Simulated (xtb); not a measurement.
# [VCl4]− (SMILES [Cl][V-]([Cl])([Cl])[Cl]) at GFN2-xTB

Aim: the vertical ionisation energy of [VCl4]− at GFN2-xTB, from 2 runs. 

The results are computed with xtb 6.7.1.

2 further runs of the same task are left out: 2 set aside as unsound or not needed.

**1. The molecule**

[VCl4]− has 5 atoms, charge -1, and is taken as a triplet. SMILES: `[Cl][V-]([Cl])([Cl])[Cl]`. The shape comes from GFN2-xTB, which is rough for such elements, and wasn't checked as a minimum.

Bond lengths: V1–Cl2 2.138 Å, V1–Cl3 2.135 Å, V1–Cl4 2.136 Å, V1–Cl5 2.136 Å. Angles: Cl2–V1–Cl3 109.5°, Cl2–V1–Cl4 109.5°, Cl2–V1–Cl5 109.5°, Cl3–V1–Cl4 109.4°, Cl3–V1–Cl5 109.5°, Cl4–V1–Cl5 109.4°.

**2. Energy and gradient at GFN2-xTB**

File in.coord:

```
$coord angs
     0.0008400    -0.0003800     0.0002100  V
     0.0096800    -0.0152100     2.1377400  Cl
     2.0097200     0.0101200    -0.7216200  Cl
    -1.0141000     1.7461100    -0.6956600  Cl
    -1.0061400    -1.7406400    -0.7206700  Cl
$end
```

On the command line:

```
$ xtb in.coord --grad --gfn 2 --json --chrg -1 -u 2 --parallel 1 | tee in.out
```

Standard output:

```text
* xtb version 6.7.1
[...]
          :  # basis functions                  50          :
[...]
          :  # electrons                        34          :
[...]
          :  Hamiltonian                  GFN2-xTB          :
[...]
          :  net charge                         -1          :
          :  unpaired electrons                  2          :
[...]
   *** convergence criteria satisfied after 15 iterations ***
[...]
         ::                     SUMMARY                     ::
         :::::::::::::::::::::::::::::::::::::::::::::::::::::
         :: total energy             -20.607970534104 Eh    ::
         :: gradient norm              0.000518900658 Eh/a0 ::
         :: HOMO-LUMO gap              1.083142567620 eV    ::
         ::.................................................::
         :: SCC energy               -20.622698959051 Eh    ::
         :: -> isotropic ES            0.112313307057 Eh    ::
         :: -> anisotropic ES         -0.007776035541 Eh    ::
         :: -> anisotropic XC         -0.004799629648 Eh    ::
         :: -> dispersion             -0.006615402531 Eh    ::
         :: repulsion energy           0.014728424948 Eh    ::
         :: add. restraining           0.000000000000 Eh    ::
         :: total charge              -1.000000000548 e     ::
         :::::::::::::::::::::::::::::::::::::::::::::::::::::
[...]
        18        1.0000           -0.1888750              -5.1395 (HOMO)
        19                         -0.1490702              -4.0564 (LUMO)
[...]
     #   Z          covCN         q      C6AA      α(0)
     1  23 V        3.084     0.342   138.976    23.291
     2  17 Cl       0.772    -0.336   109.807    16.029
     3  17 Cl       0.772    -0.335   109.766    16.026
     4  17 Cl       0.772    -0.335   109.780    16.028
     5  17 Cl       0.772    -0.335   109.777    16.027
[...]
     #   Z sym  total        # sym  WBO       # sym  WBO       # sym  WBO
 ---------------------------------------------------------------------------
     1  23 V    4.382 --     3 Cl   1.096     5 Cl   1.096     4 Cl   1.096
                             2 Cl   1.094
     2  17 Cl   1.197 --     1 V    1.094
     3  17 Cl   1.199 --     1 V    1.096
     4  17 Cl   1.198 --     1 V    1.096
     5  17 Cl   1.198 --     1 V    1.096
 ---------------------------------------------------------------------------
[...]
molecular dipole:
                 x           y           z       tot (Debye)
 q only:        0.003      -0.001      -0.004
   full:        0.004      -0.001      -0.002       0.011
molecular quadrupole (traceless):
[...]
          | TOTAL ENERGY              -20.607970534104 Eh   |
          | GRADIENT NORM               0.000518900658 Eh/α |
          | HOMO-LUMO GAP               1.083142567620 eV   |
           -------------------------------------------------
[...]
```

Standard error:

```text
normal termination of xtb
```

Run time: 0.05 s. Hardware: 1 thread of Intel Xeon Platinum 8259CL at 2.50GHz (Skylake/Cascade Lake), shared host.

**3. Doublet neutral VCl4**

File .CHRG:

```
0
```

File .UHF:

```
1
```

File coord:

```
$coord angs
     0.0008400    -0.0003800     0.0002100  V
     0.0096800    -0.0152100     2.1377400  Cl
     2.0097200     0.0101200    -0.7216200  Cl
    -1.0141000     1.7461100    -0.6956600  Cl
    -1.0061400    -1.7406400    -0.7206700  Cl
$end
```

On the command line:

```
$ xtb coord --gfn 2 --json --grad > out.txt 2> xtb.err
```

Standard output (excerpt; [...] marks lines left out):

```text
* xtb version 6.7.1
[...]
          :  # basis functions                  50          :
[...]
          :  # electrons                        33          :
[...]
          :  Hamiltonian                  GFN2-xTB          :
[...]
          :  net charge                          0          :
          :  unpaired electrons                  1          :
[...]
   *** convergence criteria satisfied after 19 iterations ***
[...]
         ::                     SUMMARY                     ::
         :::::::::::::::::::::::::::::::::::::::::::::::::::::
         :: total energy             -20.326250015853 Eh    ::
         :: gradient norm              0.042916326559 Eh/a0 ::
         :: HOMO-LUMO gap              0.000137672667 eV    ::
         ::.................................................::
         :: SCC energy               -20.340978440800 Eh    ::
         :: -> isotropic ES            0.013220268550 Eh    ::
         :: -> anisotropic ES          0.000318430151 Eh    ::
         :: -> anisotropic XC         -0.001392400369 Eh    ::
         :: -> dispersion             -0.006202336945 Eh    ::
         :: repulsion energy           0.014728424948 Eh    ::
         :: add. restraining           0.000000000000 Eh    ::
         :: total charge               0.000000000000 e     ::
         :::::::::::::::::::::::::::::::::::::::::::::::::::::
[...]
        17        0.5007           -0.3760391             -10.2325 (HOMO)
        18        0.4993           -0.3760340             -10.2324 (LUMO)
[...]
molecular dipole:
                 x           y           z       tot (Debye)
 q only:        0.002      -0.001      -0.003
   full:        0.002      -0.001      -0.001       0.008
molecular quadrupole (traceless):
[...]
          | TOTAL ENERGY              -20.326250015853 Eh   |
          | GRADIENT NORM               0.042916326559 Eh/α |
          | HOMO-LUMO GAP               0.000137672667 eV   |
           -------------------------------------------------
[...]
```

Standard error:

```text
normal termination of xtb
```

Wall time 0.05 s (1 thread of Intel Xeon Platinum 8259CL at 2.50GHz (Skylake/Cascade Lake), shared host).

**4. Outcome**

At GFN2-xTB:

| quantity | value |
| --- | --- |
| triplet [VCl4]−: total energy | -20.60797 Eh |
| triplet [VCl4]−: HOMO energy (partly filled) | -5.14 eV |
| triplet [VCl4]−: LUMO energy | -4.06 eV |
| triplet [VCl4]−: dispersion energy | -17.37 kJ/mol |
| triplet [VCl4]−: largest force on an atom | 0.020 eV/Å |
| triplet [VCl4]−: mean polarisability (D4 model) | 87.4 bohr³ |
| doublet neutral VCl4: total energy | -20.32625 Eh |
| doublet neutral VCl4: dipole moment | 0.01 D |
| doublet neutral VCl4: HOMO energy (partly filled) | -10.23 eV |
| doublet neutral VCl4: LUMO energy | -10.23 eV |
| doublet neutral VCl4: dispersion energy | -16.28 kJ/mol |
| doublet neutral VCl4: largest force on an atom | 1.114 eV/Å |
| doublet neutral VCl4: mean polarisability (D4 model) | 84.9 bohr³ |
| vertical detachment energy (to the doublet neutral) | 7.666 eV |

What this shows: Removing an electron at fixed nuclei costs 7.67 eV (177 kcal/mol). xTB total energies overstate such differences by several eV unless an empirical shift is taken off; none is applied here. Mulliken charges (triplet [VCl4]−) run from -0.34 on Cl2 to +0.34 on V1.
